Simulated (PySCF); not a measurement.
# FeCl₄−: ligand-field states, spin distribution, part 2 of 2

PySCF 2.14.0. Atoms count from 0. Earlier steps stand in the parts before.

## (7) Spin distribution: unrestricted DFT, spin states

The job: settings as JSON, then the geometry in Å.

```
{"job": {"kind": "spin", "xc": "PBE0"}, "charge": -1, "metal": "Fe", "open_shell": "d5"}
Fe     0.000000     0.000000     0.000000
Cl    -1.274117    -1.274117     1.274117
Cl     1.274117     1.274117     1.274117
Cl     1.274117    -1.274117    -1.274117
Cl    -1.274117     1.274117    -1.274117
```

Method: unrestricted DFT energies of the spin multiplicities at one geometry, beside CASSCF and NEVPT2 of the metal shell.

What it wrote:

```text
multiplicity 6
final grid: 60240 points
cycle   1  E = -3117.9329346735  dE =  8.684e-02  |g| = 6.773e-01  |ddm| = 5.903e-01
cycle   2  E = -3117.2519782533  dE =  6.810e-01  |g| = 1.678e+00  |ddm| = 1.192e+00
cycle   3  E = -3118.0597715757  dE = -8.078e-01  |g| = 1.280e-01  |ddm| = 8.097e-01
cycle   4  E = -3118.0653713589  dE = -5.600e-03  |g| = 2.879e-02  |ddm| = 1.066e-01
cycle   5  E = -3118.0657546662  dE = -3.833e-04  |g| = 5.386e-03  |ddm| = 2.731e-02
cycle   6  E = -3118.0657660858  dE = -1.142e-05  |g| = 2.319e-03  |ddm| = 4.069e-03
cycle   7  E = -3118.0657678876  dE = -1.802e-06  |g| = 3.362e-04  |ddm| = 1.672e-03
cycle   8  E = -3118.0657679220  dE = -3.444e-08  |g| = 1.084e-04  |ddm| = 1.820e-04
converged SCF energy = -3118.0657679220
multiplicity 2
final grid: 60240 points
cycle   1  E = -3117.7485037674  dE =  1.240e-01  |g| = 8.620e-01  |ddm| = 7.403e-01
cycle   2  E = -3112.4423713322  dE =  5.306e+00  |g| = 3.573e+00  |ddm| = 8.301e+00
cycle   3  E = -3117.9468972008  dE = -5.505e+00  |g| = 1.930e-01  |ddm| = 8.285e+00
cycle   4  E = -3117.9573228255  dE = -1.043e-02  |g| = 5.814e-02  |ddm| = 1.678e-01
cycle   5  E = -3117.9585931922  dE = -1.270e-03  |g| = 4.986e-02  |ddm| = 8.694e-02
cycle   6  E = -3117.9596492364  dE = -1.056e-03  |g| = 1.847e-02  |ddm| = 3.388e-02
cycle   7  E = -3117.9601119118  dE = -4.627e-04  |g| = 1.296e-02  |ddm| = 2.946e-02
cycle   8  E = -3117.9601827416  dE = -7.083e-05  |g| = 1.296e-02  |ddm| = 4.737e-03
cycle   9  E = -3117.9586734911  dE =  1.509e-03  |g| = 9.311e-03  |ddm| = 1.448e-01
cycle  10  E = -3117.9586641782  dE =  9.313e-06  |g| = 5.528e-03  |ddm| = 2.294e-02
[... 20 cycles left out ...]
cycle  31  E = -3117.9599077048  dE = -2.617e-06  |g| = 1.198e-03  |ddm| = 1.041e-02
cycle  32  E = -3117.9599162729  dE = -8.568e-06  |g| = 1.043e-03  |ddm| = 1.426e-02
cycle  33  E = -3117.9599256460  dE = -9.373e-06  |g| = 1.049e-03  |ddm| = 1.206e-02
cycle  34  E = -3117.9599270062  dE = -1.360e-06  |g| = 1.049e-03  |ddm| = 3.934e-03
cycle  35  E = -3117.9599239400  dE =  3.066e-06  |g| = 1.025e-03  |ddm| = 4.549e-03
cycle  36  E = -3117.9599252079  dE = -1.268e-06  |g| = 1.050e-03  |ddm| = 3.589e-03
cycle  37  E = -3117.9599274369  dE = -2.229e-06  |g| = 1.086e-03  |ddm| = 2.824e-03
cycle  38  E = -3117.9599254538  dE =  1.983e-06  |g| = 1.063e-03  |ddm| = 2.101e-03
cycle  39  E = -3117.9599241391  dE =  1.315e-06  |g| = 1.031e-03  |ddm| = 3.823e-03
cycle  40  E = -3117.9599236526  dE =  4.866e-07  |g| = 1.010e-03  |ddm| = 5.499e-03
SCF not converged, last energy = -3117.9599236526
restart with level shift 0.25
final grid: 60240 points
cycle   1  E = -3117.9346241722  dE = -6.215e-02  |g| = 2.253e-01  |ddm| = 3.812e-01
cycle   2  E = -3117.9149642748  dE =  1.966e-02  |g| = 4.033e-01  |ddm| = 2.863e-01
cycle   3  E = -3117.9547326516  dE = -3.977e-02  |g| = 6.009e-02  |ddm| = 1.329e-01
cycle   4  E = -3117.9571164099  dE = -2.384e-03  |g| = 5.399e-02  |ddm| = 6.908e-02
cycle   5  E = -3117.9584033330  dE = -1.287e-03  |g| = 1.578e-02  |ddm| = 4.451e-02
cycle   6  E = -3117.9587611492  dE = -3.578e-04  |g| = 7.572e-03  |ddm| = 2.357e-02
cycle   7  E = -3117.9590662455  dE = -3.051e-04  |g| = 7.916e-03  |ddm| = 2.317e-02
cycle   8  E = -3117.9593522344  dE = -2.860e-04  |g| = 7.437e-03  |ddm| = 2.161e-02
cycle   9  E = -3117.9595145593  dE = -1.623e-04  |g| = 7.690e-03  |ddm| = 1.283e-02
cycle  10  E = -3117.9596143119  dE = -9.975e-05  |g| = 7.905e-03  |ddm| = 8.047e-03
...
cycle  51  E = -3117.9593796819  dE = -3.872e-05  |g| = 4.055e-03  |ddm| = 5.370e-03
cycle  52  E = -3117.9594390561  dE = -5.937e-05  |g| = 3.938e-03  |ddm| = 8.457e-03
cycle  53  E = -3117.9594640595  dE = -2.500e-05  |g| = 4.280e-03  |ddm| = 7.406e-03
cycle  54  E = -3117.9594636895  dE =  3.700e-07  |g| = 4.597e-03  |ddm| = 1.386e-03
cycle  55  E = -3117.9594556871  dE =  8.002e-06  |g| = 4.727e-03  |ddm| = 1.236e-03
cycle  56  E = -3117.9594606998  dE = -5.013e-06  |g| = 4.562e-03  |ddm| = 1.073e-03
cycle  57  E = -3117.9594705131  dE = -9.813e-06  |g| = 4.559e-03  |ddm| = 6.932e-03
cycle  58  E = -3117.9594851488  dE = -1.464e-05  |g| = 4.483e-03  |ddm| = 5.711e-03
cycle  59  E = -3117.9594555691  dE =  2.958e-05  |g| = 4.883e-03  |ddm| = 5.098e-03
cycle  60  E = -3117.9594579494  dE = -2.380e-06  |g| = 4.665e-03  |ddm| = 4.347e-03
SCF not converged, last energy = -3117.9594579494
```

It took 69 s on 1 thread of Arm Neoverse V2, shared host; peak memory 0.61 GiB.

Why it failed: The job runs 3 SCFs, and not all converged: the worst ends at a gradient of 4.7e-03 after 60 cycles. Numbers from the part that failed are no properties of the molecule.

## (8) Ligand-field states: state-averaged CASSCF (basis x2c-TZVPall) in dichloromethane

The job: settings as JSON, then the geometry in Å.

```
{"job": {"kind": "lf", "basis": "x2c-TZVPall", "nevpt": true, "solvent": "dichloromethane"}, "charge": -1, "metal": "Fe", "open_shell": "d5"}
Fe     0.000000     0.000000     0.000000
Cl    -1.274117    -1.274117     1.274117
Cl     1.274117     1.274117     1.274117
Cl     1.274117    -1.274117    -1.274117
Cl    -1.274117     1.274117    -1.274117
```

Level: state-averaged CASSCF of the metal d shell, SC-NEVPT2 on the averaged canonical orbitals, state-interaction spin-orbit coupling.

What it wrote:

```text
basis functions 196, electrons 95, active (5e, 5o)
stage 1: DIIS on the effective Fock matrix, level shift 0.30
cycle   1  E = -3103.9995420943  dE = -3.104e+03  max|g| = 3.890e+00
cycle   2  E = -3108.9118208319  dE = -4.912e+00  max|g| = 3.047e+00
cycle   3  E = -3108.8892148754  dE =  2.261e-02  max|g| = 2.983e+00
cycle   4  E = -3113.4493604599  dE = -4.560e+00  max|g| = 1.061e+00
cycle   5  E = -3113.6944295840  dE = -2.451e-01  max|g| = 8.756e-01
cycle   6  E = -3114.2740436763  dE = -5.796e-01  max|g| = 4.862e-01
cycle   7  E = -3114.5341388006  dE = -2.601e-01  max|g| = 1.837e-01
cycle   8  E = -3114.6780298632  dE = -1.439e-01  max|g| = 2.226e-01
cycle   9  E = -3114.8062457081  dE = -1.282e-01  max|g| = 3.824e-01
cycle  10  E = -3114.8554236467  dE = -4.918e-02  max|g| = 5.059e-01
cycle  11  E = -3114.8565382533  dE = -1.115e-03  max|g| = 5.702e-01
cycle  12  E = -3114.8709635842  dE = -1.443e-02  max|g| = 5.652e-01
cycle  13  E = -3114.9317906935  dE = -6.083e-02  max|g| = 5.065e-01
cycle  14  E = -3115.0233430801  dE = -9.155e-02  max|g| = 3.958e-01
cycle  15  E = -3115.0856407604  dE = -6.230e-02  max|g| = 3.030e-01
stage 2: quasi-Newton rotations from the point of smallest gradient
cycle  17  E = -3114.6196873819  dE = -8.555e-02  max|g| = 2.223e-01
cycle  18  E = -3114.6682754945  dE = -4.859e-02  max|g| = 3.731e-01
cycle  20  E = -3114.8139095130  dE = -1.456e-01  max|g| = 3.377e-01
cycle  21  E = -3115.0223963663  dE = -2.085e-01  max|g| = 3.305e-01
cycle  22  E = -3115.1343164705  dE = -1.119e-01  max|g| = 2.029e-01
cycle  24  E = -3115.1534329201  dE = -1.912e-02  max|g| = 2.253e-01
cycle  25  E = -3115.1819292299  dE = -2.850e-02  max|g| = 4.814e-02
cycle  26  E = -3115.1835016420  dE = -1.572e-03  max|g| = 9.209e-03
cycle  27  E = -3115.1837420559  dE = -2.404e-04  max|g| = 4.364e-03
cycle  28  E = -3115.1837776457  dE = -3.559e-05  max|g| = 1.114e-03
cycle  29  E = -3115.1837800958  dE = -2.450e-06  max|g| = 3.078e-04
cycle  30  E = -3115.1837805749  dE = -4.791e-07  max|g| = 1.787e-04
cycle  31  E = -3115.1837805947  dE = -1.981e-08  max|g| = 3.050e-05
cycle  32  E = -3115.1837805973  dE = -2.649e-09  max|g| = 1.110e-05
cycle  33  E = -3115.1837805975  dE = -1.710e-10  max|g| = 4.035e-06
converged average energy = -3115.1837805975

 mult deg   label        CASSCF/cm-1   NEVPT2/cm-1
   6   1   6A1                 0.0           0.0
   4   3   4T1             28278.7       22571.3
   4   3   4T2             29956.8       26510.2
   4   2   4E              31099.0       28334.2
   4   1   4A1             31106.3       28590.2
   4   3   4T2             37078.4       31042.1
   2   3   2T2             40056.9       31318.8
   4   2   4E              39090.1       34322.9
   2   1   2A2             41354.6       35577.5
   4   3   4T1             38602.2       36245.9
   2   3   2T1             42291.5       36985.2
   2   3   2T2             42638.1       37900.4
   2   2   2E              43160.4       39071.4
   2   2   2E              48292.2       41128.6
   2   3   2T2             47143.8       41162.6
   2   1   2A1             44304.8       41505.1
   2   3   2T1             50224.1       43196.0
   4   3   4T1             51293.8       44434.0
   2   3   2T2             52205.9       46200.5
   4   1   4A2             53934.6       47032.7
   2   3   2T1             53769.0       48076.6
   2   1   2A1             55271.6       48208.4
   2   1   2A2             52546.7       48379.8
   4   3   4T2             53861.8       48406.3
   2   2   2E              54806.8       48946.6
   2   3   2T1             55522.1       50567.2
   2   3   2T2             59034.2       51359.4
   2   3   2T2             56993.2       51907.8
   2   2   2E              57407.0       52455.0
   2   3   2T1             57787.2       53375.1
   2   3   2T1             60767.4       53693.9
   2   1   2A2             61201.5       54605.4
   2   1   2A1             66086.7       56206.9
   2   3   2T2             61322.8       58935.9
   2   2   2E              73774.9       63427.8
   2   3   2T2             74565.8       64729.4
   2   2   2E              81405.6       69717.0
   2   3   2T1             81485.6       70454.6
   2   3   2T2             82256.5       71890.9
   2   1   2A1             82048.9       71898.9
   2   3   2T1             99619.5       83572.4
   2   2   2E             107281.5       89913.1
   2   3   2T2            108349.7       91168.5

spin-orbit levels / cm-1
      0.00  x6  6A1 1.00
  22550.89  x2  4T1 1.00
  22550.91  x2  4T1 1.00
  22554.02  x2  4T1 1.00
  22560.94  x2  4T1 0.99
  22578.58  x2  4T1 1.00
  22578.60  x2  4T1 1.00
  26447.98  x2  4T2 1.00
  26449.63  x4  4T2 1.00
  26545.19  x4  4T2 1.00
  26595.03  x2  4T2 1.00
  28323.60  x2  4E 1.00
  28329.96  x4  4E 1.00
  28336.60  x2  4E 1.00
  28585.71  x4  4A1 1.00
  30779.45  x2  4T2 0.98
  30866.47  x2  4T2 0.83 2T2 0.16
  30866.50  x2  4T2 0.83 2T2 0.16
  31154.30  x4  4T2 0.99
  31191.07  x2  4T2 1.00
  31245.44  x2  2T2 0.83 4T2 0.16
  31245.46  x2  2T2 0.83 4T2 0.16
  31646.61  x2  2T2 0.98
```

Wall time 21 s (1 thread of Arm Neoverse V2, shared host); peak memory 0.53 GiB.

In short:

```csv
quantity,value
spin-orbit constant ζ,397 cm⁻¹
```

Powder susceptibility:

```
T (K)  χT (cm³ K/mol)  μ(eff)
    2           4.385    5.92
   20           4.385    5.92
  100           4.385    5.92
  300           4.385    5.92
```

## (9) Ligand-field states: state-averaged CASSCF (avg hs) in dichloromethane

The job: settings as JSON, then the geometry in Å.

```
{"job": {"kind": "lf", "basis": {"metal": "x2c-TZVPall", "ligand": "x2c-SVPall"}, "nevpt": true, "solvent": "dichloromethane", "avg": "hs"}, "charge": -1, "metal": "Fe", "open_shell": "d5"}
Fe     0.000000     0.000000     0.000000
Cl    -1.274117    -1.274117     1.274117
Cl     1.274117     1.274117     1.274117
Cl     1.274117    -1.274117    -1.274117
Cl    -1.274117     1.274117    -1.274117
```

With the program's defaults for keys left out, this is: state-averaged CASSCF of the metal d shell, SC-NEVPT2 on the averaged canonical orbitals, state-interaction spin-orbit coupling.

What it wrote:

```text
basis functions 120, electrons 95, active (5e, 5o)
stage 1: DIIS on the effective Fock matrix, level shift 0.30
cycle   1  E = -3108.2321190199  dE = -3.108e+03  max|g| = 3.324e+00
cycle   2  E = -3113.4072051236  dE = -5.175e+00  max|g| = 1.362e+00
cycle   3  E = -3114.6442387400  dE = -1.237e+00  max|g| = 6.686e-01
cycle   4  E = -3114.6730618943  dE = -2.882e-02  max|g| = 1.713e-01
cycle   5  E = -3112.5920053738  dE =  2.081e+00  max|g| = 1.420e+00
cycle   6  E = -3112.4035760690  dE =  1.884e-01  max|g| = 1.423e+00
cycle   7  E = -3111.1000733435  dE =  1.304e+00  max|g| = 1.961e+00
cycle   8  E = -3112.3706844984  dE = -1.271e+00  max|g| = 1.586e+00
cycle   9  E = -3110.7997543432  dE =  1.571e+00  max|g| = 2.061e+00
cycle  10  E = -3112.5350077728  dE = -1.735e+00  max|g| = 1.423e+00
cycle  11  E = -3111.0777298906  dE =  1.457e+00  max|g| = 1.825e+00
cycle  12  E = -3112.5904023694  dE = -1.513e+00  max|g| = 1.320e+00
cycle  13  E = -3110.8256052925  dE =  1.765e+00  max|g| = 2.031e+00
cycle  14  E = -3109.8088038770  dE =  1.017e+00  max|g| = 2.073e+00
cycle  15  E = -3110.7915265263  dE = -9.827e-01  max|g| = 1.710e+00
stage 2: quasi-Newton rotations from the point of smallest gradient
cycle  17  E = -3114.7324715268  dE = -5.941e-02  max|g| = 8.863e-02
cycle  18  E = -3114.7412226067  dE = -8.751e-03  max|g| = 3.007e-02
cycle  19  E = -3114.7421420341  dE = -9.194e-04  max|g| = 5.711e-03
cycle  20  E = -3114.7422194076  dE = -7.737e-05  max|g| = 1.412e-03
cycle  21  E = -3114.7422268792  dE = -7.472e-06  max|g| = 7.261e-04
cycle  22  E = -3114.7422277475  dE = -8.683e-07  max|g| = 1.167e-04
cycle  23  E = -3114.7422277867  dE = -3.920e-08  max|g| = 3.990e-05
cycle  24  E = -3114.7422277903  dE = -3.601e-09  max|g| = 1.503e-05
cycle  25  E = -3114.7422277905  dE = -2.115e-10  max|g| = 3.160e-06
converged average energy = -3114.7422277905

 mult deg   label        CASSCF/cm-1   NEVPT2/cm-1
   6   1   6A1                 0.0           0.0
   4   3   4T1             31259.4       25318.7
   4   3   4T2             33039.6       28493.9
   4   2   4E              33964.0       29951.0
   4   1   4A1             33915.3       30034.2
   4   3   4T2             40856.8       33515.7
   4   2   4E              42447.9       35978.8
   2   3   2T2             44369.7       36044.3
   4   3   4T1             41692.6       37071.4
   2   1   2A2             45805.6       39172.8
   2   3   2T1             46486.3       40334.4
   2   3   2T2             46966.1       41092.0
   2   2   2E              47500.3       42091.2
   2   1   2A1             48353.8       43779.4
   2   3   2T2             51716.9       43806.2
   2   2   2E              53231.3       44200.8
   2   3   2T1             55185.3       46511.0
   4   3   4T1             56344.9       46903.9
   2   3   2T2             57078.6       48914.7
   4   1   4A2             58059.3       49072.1
   4   3   4T2             58311.4       50048.3
   2   1   2A2             57191.8       50109.2
   2   3   2T1             58800.8       50749.3
   2   1   2A1             60593.4       51415.7
   2   2   2E              59739.3       51577.4
   2   3   2T1             60449.6       53133.3
   2   3   2T2             61941.4       54327.8
   2   2   2E              62509.6       54771.5
   2   3   2T1             62695.2       55186.3
   2   3   2T2             64428.3       55378.9
   2   3   2T1             66312.3       56399.5
   2   1   2A2             66603.1       57202.9
   2   3   2T2             65884.2       58831.6
   2   1   2A1             72268.5       59587.3
   2   2   2E              80660.4       67013.2
   2   3   2T2             81280.7       67970.0
   2   2   2E              88756.1       73738.5
   2   3   2T1             88979.9       74285.4
   2   3   2T2             89514.6       75310.6
   2   1   2A1             89514.7       75373.8
   2   3   2T1            108786.3       88306.7
   2   2   2E             117364.6       95159.4
   2   3   2T2            118026.3       96072.4

spin-orbit levels / cm-1
      0.00  x6  6A1 1.00
  25289.65  x2  4T1 1.00
  25291.74  x4  4T1 1.00
  25314.72  x2  4T1 0.99
  25329.59  x4  4T1 1.00
  28434.41  x2  4T2 1.00
  28436.81  x4  4T2 1.00
  28528.00  x4  4T2 1.00
  28572.98  x2  4T2 1.00
  29941.05  x2  4E 1.00
  29946.50  x4  4E 0.98
  29953.45  x2  4E 1.00
  30030.69  x4  4A1 0.99
  33251.77  x2  4T2 0.99
  33372.07  x4  4T2 0.98
  33594.08  x4  4T2 0.98
  33657.95  x2  4T2 0.99
  35765.00  x2  4E 0.86 4T1 0.13
  35833.34  x4  4E 0.59 2T2 0.36 4T1 0.04
```

It took 8.2 s on 1 thread of Arm Neoverse V2, shared host; peak memory 0.38 GiB.

Key values:

```csv
quantity,value
spin-orbit constant ζ,432 cm⁻¹
```

Powder susceptibility:

```
T (K)  χT (cm³ K/mol)  μ(eff)
    2           4.385    5.92
   20           4.385    5.92
  100           4.385    5.92
  300           4.385    5.92
```

## (10) Ligand field across the series

From the NEVPT2 states (cm⁻¹; the spread is that of the fitted one-electron ligand-field levels):

| step | setting | ground state | next state | orbital spread | Racah B | ζ | μ(eff), 300 K |
| --- | --- | --- | --- | --- | --- | --- | --- |
| 3 | as given | 6A1 | 4T1 at 22582 | 5456 | 868 | 397 | 5.92 |
| 8 | basis x2c-TZVPall | 6A1 | 4T1 at 22571 | 5443 | 863 | 397 | 5.92 |
| 9 | avg hs | 6A1 | 4T1 at 25319 | 4637 | 908 | 432 | 5.92 |

## (11) Outcome

The summary covers parts 1 to 2.

| quantity | value |
| --- | --- |
| point group | Td |
| rotational constants (main isotopes) | 1.11, 1.11, 1.11 GHz |
| spin-orbit constant ζ (step 3, state-averaged CASSCF in dichloromethane) | 397 cm⁻¹ |
| ground multiplicity, μ(eff) at 300 K (step 3, 4 donors at 2.21 Å) | 6, 5.92 μB |
| ground multiplicity, μ(eff) at 300 K (step 8, 4 donors at 2.21 Å) | 6, 5.92 μB |
| ground multiplicity, μ(eff) at 300 K (step 9, 4 donors at 2.21 Å) | 6, 5.92 μB |
| runs | 3 failed, 0 ended on unsound input |

Relaxing lowered the energy by 0.009 eV in 4 steps; the close pair that moved most is Fe0–Cl4, from 2.244 to 2.207 Å. In step 3, χT goes from 4.39 at 2 K to 4.39 cm³ K/mol at 300 K: nearly flat, so one level governs the whole range. The spread of the ligand-field levels runs from 4637 cm⁻¹ (avg hs) to 5456 cm⁻¹ (as given); μ(eff) at 300 K: 5.92 μB.
